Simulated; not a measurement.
# YSb: the cost of one run

Program: an electronic-structure code. Level of theory: DFT, PBEsol, no spin polarisation, plane waves, PAW. These are calculated values, not measurements.

### Step 1. Geometry

It takes space group Fm-3m (No. 225, cubic). The conventional cell has a = 6.223 Å, b = 6.223 Å, c = 6.223 Å, α = 90.00°, β = 90.00°, γ = 90.00°. Y (site symmetry m-3m) is surrounded by 6 Sb at 3.11 Å. Sb (site symmetry m-3m) is surrounded by 6 Y at 3.11 Å.

Symmetry-reduced, conventional setting; the input below types the cell that was run:

```cif
data_structure
_symmetry_space_group_name_H-M 'Fm-3m'
_symmetry_Int_Tables_number 225
_cell_length_a 6.2232
_cell_length_b 6.2232
_cell_length_c 6.2232
_cell_angle_alpha 90.000
_cell_angle_beta 90.000
_cell_angle_gamma 90.000
_cell_volume 241.01
loop_
_atom_site_label
_atom_site_type_symbol
_atom_site_symmetry_multiplicity
_atom_site_Wyckoff_symbol
_atom_site_fract_x
_atom_site_fract_y
_atom_site_fract_z
_atom_site_occupancy
Y1 Y 4 a 0.00000 0.00000 0.00000 1
Sb1 Sb 4 b 0.50000 0.00000 0.00000 1
```

The run starts from a saved solution of this cell (checkpoint.read), perhaps found on another mesh.

### Step 2. Self-consistent run

Input file input.yaml:

```yaml
crystal:
  lattice:
    - [0.0, 3.11159, 3.11159]
    - [3.11159, 0.0, 3.11159]
    - [3.11159, 3.11159, 0.0]
  atoms:
    - { symbol: "Y", position: [0.0, 0.0, 0.0] }
    - { symbol: Sb, position: [0.5, 0.5, 0.5] }
  symmetry: { tolerance: 0.0003 }
kpoints:
  mp_grid: { grid: [9, 9, 9], shift: [0, 0, 0] }
  band_path:
    path:
      - [0.0, 0.0, 0.0]
      - [0.5, 0.0, 0.5]
      - [0.625, 0.25, 0.625]
      - [0.375, 0.375, 0.75]
      - [0.0, 0.0, 0.0]
      - [0.5, 0.5, 0.5]
      - [0.5, 0.25, 0.75]
      - [0.5, 0.0, 0.5]
    npoints: 8
magnetization:
  spin_polarized: false
scf:
  occupations: { method: fermi_dirac, width: 0.084 }
  lower_state_search: "off"
  max_iter: 200
hamiltonian:
  pseudopotentials: { kind: paw }
  xc: pbesol
basis:
  ecutwfc: 420
  fft_grid_basis: typed
output:
  forces: true
  stress: true
  eigenvalues: true
  bader: true
  populations: true
  elf: true
  write_potential: true
  volumetric_format: npy
  dos:
    e_range: [-12, 8]
    de: 0.05
    projected: { site_lists: { Sb: [Sb], "Y": ["Y"] } }
  write_density: true
checkpoint:
  read: saved_state
```

Run with:

```
dft run input.yaml --threads 1 --pin off --max-ram 2560MiB --backend cpu --events-out ev --progress --plain --runs-dir out
```

Q: Estimate wall time and peak memory on 1 thread of an Arm CPU, shared host.

About 13 s, with a peak of 0.35 GiB.
